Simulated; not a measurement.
# CH3BBrF: atomisation energy, by script

How much energy holds CH3BBrF together? The task is an atomisation energy, for CH3BBrF.

Program: the Python package of the program. Level of theory: r2SCAN/def2-SVP. These are calculated values, not measurements.

### Step 1. The structure

Bond lengths: B1–C2 1.528 Å, C2–F3 1.364 Å, C2–Br4 1.881 Å, B1–H5 1.236 Å, B1–H6 1.206 Å, C2–H7 1.134 Å. Angles: B1–C2–F3 108.7°, B1–C2–Br4 112.1°, B1–C2–H7 108.8°, F3–C2–Br4 109.1°, F3–C2–H7 109.6°, Br4–C2–H7 108.5°, C2–B1–H5 120.7°, C2–B1–H6 124.5°, H5–B1–H6 114.8°.

The script reads ch3bbrf.xyz:

```xyz
7

B    -0.28730    0.83870    0.10610
C     0.35200   -0.54170   -0.03380
F     0.54780   -1.06040    1.21240
Br   -0.72320   -1.72050   -1.03060
H    -0.59560    1.49510   -0.89520
H    -0.58240    1.35100    1.15680
H     1.34990   -0.43010   -0.56150
```

### Step 2. The code

The input, tae_ch3bbrf.py:

```python
'''Atomisation energy of CH3BBrF at the given geometry.'''

from collections import Counter

import dft as az


def energy(molecule, charge=0, unpaired=0):
    calc = (
        molecule.calculation()
        .basis(gaussian='def2-SVP')
        .functional('r2scan')
        .accuracy('high')
    )
    if charge:
        calc = calc.charge(charge)
    if unpaired:
        calc = calc.spin('collinear', total=unpaired)
    return calc.run().report['free_energy_ev']


def main() -> None:
    system = az.Crystal.molecule_from_extxyz('ch3bbrf.xyz')

    # unpaired electrons of the ground-state atoms
    unpaired = {'B': 1, 'C': 2, 'F': 1, 'Br': 1, 'H': 1}
    counts = Counter(site.symbol for site in system.cartesian_sites)
    atom_energy = {s: energy(az.Crystal.molecule().atom(s, (0, 0, 0)), 0, unpaired[s]) for s in counts}
    whole = energy(system, 0, 0)
    for s, e in atom_energy.items():
        print(f'{s:2s} x{counts[s]}  {e:14.5f} eV')
    print(f'CH3BBrF: {whole:.5f} eV')
    split = sum(counts[s] * e for s, e in atom_energy.items()) - whole
    print(f'atomisation energy (no zero-point term): {96.485332 * split:.1f} kJ/mol, {split / sum(counts.values()):.3f} eV an atom')


if __name__ == '__main__':
    main()
```

### Step 3. The run

Run with:

```console
> python tae_ch3bbrf.py
```

The program printed:

```text
B  x1      -669.58997 eV
C  x1     -1028.24725 eV
F  x1     -2710.22069 eV
Br x1    -70036.32571 eV
H  x3       -13.58417 eV
CH3BBrF: -74509.58065 eV
atomisation energy (no zero-point term): 2358.5 kJ/mol, 3.492 eV an atom
```

Wall time 14 s (1 thread of AMD EPYC 9R14 (Zen 4), shared host); peak memory 0.33 GiB.

Lines on the test bed's own set-up are left out of the output.

### Step 4. The runs side by side

One row for each of the 6 runs:

```tsv
run	system	unpaired or total moment	energy (eV)	<S²>	SCF cycles	CPU time (s)
1	B	1	-669.5900	0.75	34	0.74
2	C	2	-1028.2473	2.00	38	0.96
3	F	1	-2710.2207	0.75	16	0.5
4	Br	1	-70036.3257	0.75	52	3.6
5	H	1	-13.5842	0.75	7	0.18
6	CH3BBrF	not set	-74509.5807	0.00	22	7.6
```

Totals carry meaning only in balanced differences at one level of theory.

### Step 5. Outcome

| quantity | value |
| --- | --- |
| atomisation energy, no zero point | 2358.5 kJ/mol |
| runs compared | 6 |

Zero-point motion and spin-orbit terms of the atoms are left out, and both would lower it. 2358.5 kJ/mol from the electronic energies, without the zero-point term. What to keep in mind:
- The geometry is a force-field or estimated start, not a minimum of this method, and the basis set is short of its limit. All parts are taken at fixed geometry, without zero-point energy.
- The spin-orbit lowering of heavy atoms is left out.
